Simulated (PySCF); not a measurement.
# Ways to converge the SCF of CdS⁻

The same problem is solved with other solver options, one edit a run.

The runs use PySCF 2.14.0; each script names its method and basis.

4 further runs of the same task are left out: 1 for a known fault of the program, 3 that didn't finish.

### Step 1. The system as given

CdS⁻: 2 atoms, charge -1, spin multiplicity 2.

Bond lengths: Cd1–S2 2.311 Å.

### Step 2. The run that the others are compared with

input.py reads:

```python
from pyscf import gto, scf, mp

mol = gto.M(
    atom='Cd 0 0 0; S 0 0 2.311',
    basis='sbkjc',
    ecp={'Cd': 'sbkjc', 'S': 'sbkjc'},
    charge=-1,
    spin=1,
    verbose=3,
)
mf = scf.UHF(mol)
mf.kernel()
mp.MP2(mf).kernel()
mf.dip_moment()
print('orbital energies (hartree):', [e[max(0, n-3):n+3].round(4) for e, n in zip(mf.mo_energy, mol.nelec)])
```

Run with:

```
> python input.py
```

Its log is not repeated here.

In short: E(SCF) = -175.928162 Eh, E(MP2) − E(SCF) = -0.23584 Eh, ⟨S²⟩ = 0.754.

The bond length is a typed value, not an optimised one. The dipole of an ion depends on the origin.

### Step 3. Smearing width 0.05 hartree

Run 1 changes smearing width: none → 0.05 hartree; step after the SCF: mp2 → none.

input.py, as its differences from that of step 2:

```diff
@@ -1,2 +1,2 @@
-from pyscf import gto, scf, mp
+from pyscf import gto, scf
 
@@ -11,4 +11,4 @@
 mf = scf.UHF(mol)
+mf = scf.addons.smearing_(mf, sigma=0.05, method='fermi')
 mf.kernel()
-mp.MP2(mf).kernel()
 mf.dip_moment()
```

Run with:

```
> python input.py
```

What it wrote:

```text
converged SCF energy = -175.835250404243  <S^2> = -1.4210855e-14  2S+1 = 1

WARN: System has nonzero charge -1; the dipole moment is origin-dependent.
Location of origin: [0. 0. 0.]

Dipole moment(X, Y, Z, Debye): -0.00000, -0.00000, -7.91406
orbital energies (hartree): [array([-0.1077, -0.1077,  0.0375,  0.2277,  0.2277,  0.2985]), array([-0.1719, -0.1077, -0.1077,  0.0375,  0.2277,  0.2277])]
```

It took 0.58 s on 1 thread, shared host.

This run: E(SCF) = -175.835250 Eh, ⟨S²⟩ = 0.000.

Smearing with one chemical potential does not keep the typed spin. The energy is that at the smeared occupations, without the entropy term. Smearing with one chemical potential need not keep the typed spin, and ⟨S²⟩ has no meaning at fractional occupations. Both spins end with the same levels: the smearing has lost the typed open shell.

### Step 4. Convergence threshold 1e-16 hartree

Run 2 changes convergence threshold: default → 1e-16 hartree.

input.py, as its differences from that of step 2:

```diff
@@ -11,2 +11,3 @@
 mf = scf.UHF(mol)
+mf.conv_tol = 1e-16
 mf.kernel()
```

Run with:

```
> python input.py
```

What it wrote:

```text
WARN: HOMO 0.496805875503463 >= LUMO 0.496805875503463

converged SCF energy = -175.928161543406  <S^2> = 0.75414048  2S+1 = 2.0041362
E(UMP2) = -176.164002643308  E_corr = -0.235841099901982
E(SCS-UMP2) = -176.152210155553  E_corr = -0.22404861214646

WARN: System has nonzero charge -1; the dipole moment is origin-dependent.
Location of origin: [0. 0. 0.]

Dipole moment(X, Y, Z, Debye):  0.00000, -0.00000, -2.70240
orbital energies (hartree): [array([-0.2323, -0.1884, -0.0309,  0.2357,  0.2424,  0.2949]), array([-0.2085, -0.1552, -0.0271,  0.1737,  0.2437,  0.2634])]
```

It took 0.77 s on 1 thread, shared host.

This run: E(SCF) = -175.928162 Eh (no change), E(MP2) − E(SCF) = -0.23584 Eh, ⟨S²⟩ = 0.754.

### Step 5. Level shift 0.1 hartree

Run 3 changes level shift: none → 0.1 hartree.

input.py, as its differences from that of step 2:

```diff
@@ -11,2 +11,3 @@
 mf = scf.UHF(mol)
+mf.level_shift = 0.1
 mf.kernel()
```

Run with:

```
> python input.py
```

What it wrote:

```text
WARN: HOMO 0.590197897714721 >= LUMO 0.590197897714721

converged SCF energy = -175.928161543384  <S^2> = 0.75414181  2S+1 = 2.0041375
E(UMP2) = -176.164002624989  E_corr = -0.235841081605006
E(SCS-UMP2) = -176.152210135784  E_corr = -0.224048592399689

WARN: System has nonzero charge -1; the dipole moment is origin-dependent.
Location of origin: [0. 0. 0.]

Dipole moment(X, Y, Z, Debye):  0.00000,  0.00000, -2.70239
orbital energies (hartree): [array([-0.2323, -0.1884, -0.0309,  0.2357,  0.2424,  0.2949]), array([-0.2085, -0.1552, -0.0271,  0.1737,  0.2437,  0.2634])]
```

It took 0.63 s on 1 thread, shared host.

Outcome: E(SCF) = -175.928162 Eh (no change), E(MP2) − E(SCF) = -0.23584 Eh, ⟨S²⟩ = 0.754.

### Step 6. DIIS space 20

Run 4 changes DIIS space: default → 20.

input.py, as its differences from that of step 2:

```diff
@@ -11,2 +11,3 @@
 mf = scf.UHF(mol)
+mf.diis_space = 20
 mf.kernel()
```

Run with:

```
> python input.py
```

What it wrote:

```text
WARN: HOMO 0.496805875503463 >= LUMO 0.496805875503463

converged SCF energy = -175.928161543346  <S^2> = 0.7541429  2S+1 = 2.0041386
E(UMP2) = -176.164002574778  E_corr = -0.235841031432628
E(SCS-UMP2) = -176.152210091201  E_corr = -0.224048547855109

WARN: System has nonzero charge -1; the dipole moment is origin-dependent.
Location of origin: [0. 0. 0.]

Dipole moment(X, Y, Z, Debye):  0.00000, -0.00000, -2.70240
orbital energies (hartree): [array([-0.2324, -0.1884, -0.0309,  0.2357,  0.2424,  0.2949]), array([-0.2085, -0.1552, -0.0271,  0.1737,  0.2437,  0.2634])]
```

Wall time 0.65 s (1 thread, shared host).

Outcome: E(SCF) = -175.928162 Eh (no change), E(MP2) − E(SCF) = -0.23584 Eh, ⟨S²⟩ = 0.754.

### Step 7. All runs together

```csv
run,E(SCF) (hartree),from base (eV),after the SCF
base,-175.928162,0,MP2 correlation -6.418 eV
smearing width 0.05 hartree,-175.835250,not comparable,n/a
convergence threshold 1e-16 hartree,-175.928162,0.0000,MP2 correlation -6.418 eV
level shift 0.1 hartree,-175.928162,0.0000,MP2 correlation -6.418 eV
DIIS space 20,-175.928162,0.0000,MP2 correlation -6.418 eV
```

Wall time on 1 thread, shared host, start-up included: base 0.69 s; smearing width 0.05 hartree 0.58 s; convergence threshold 1e-16 hartree 0.77 s; level shift 0.1 hartree 0.63 s; DIIS space 20 0.65 s.

What this shows: With convergence threshold 1e-16 hartree or level shift 0.1 hartree or DIIS space 20 the SCF ends at the base energy.
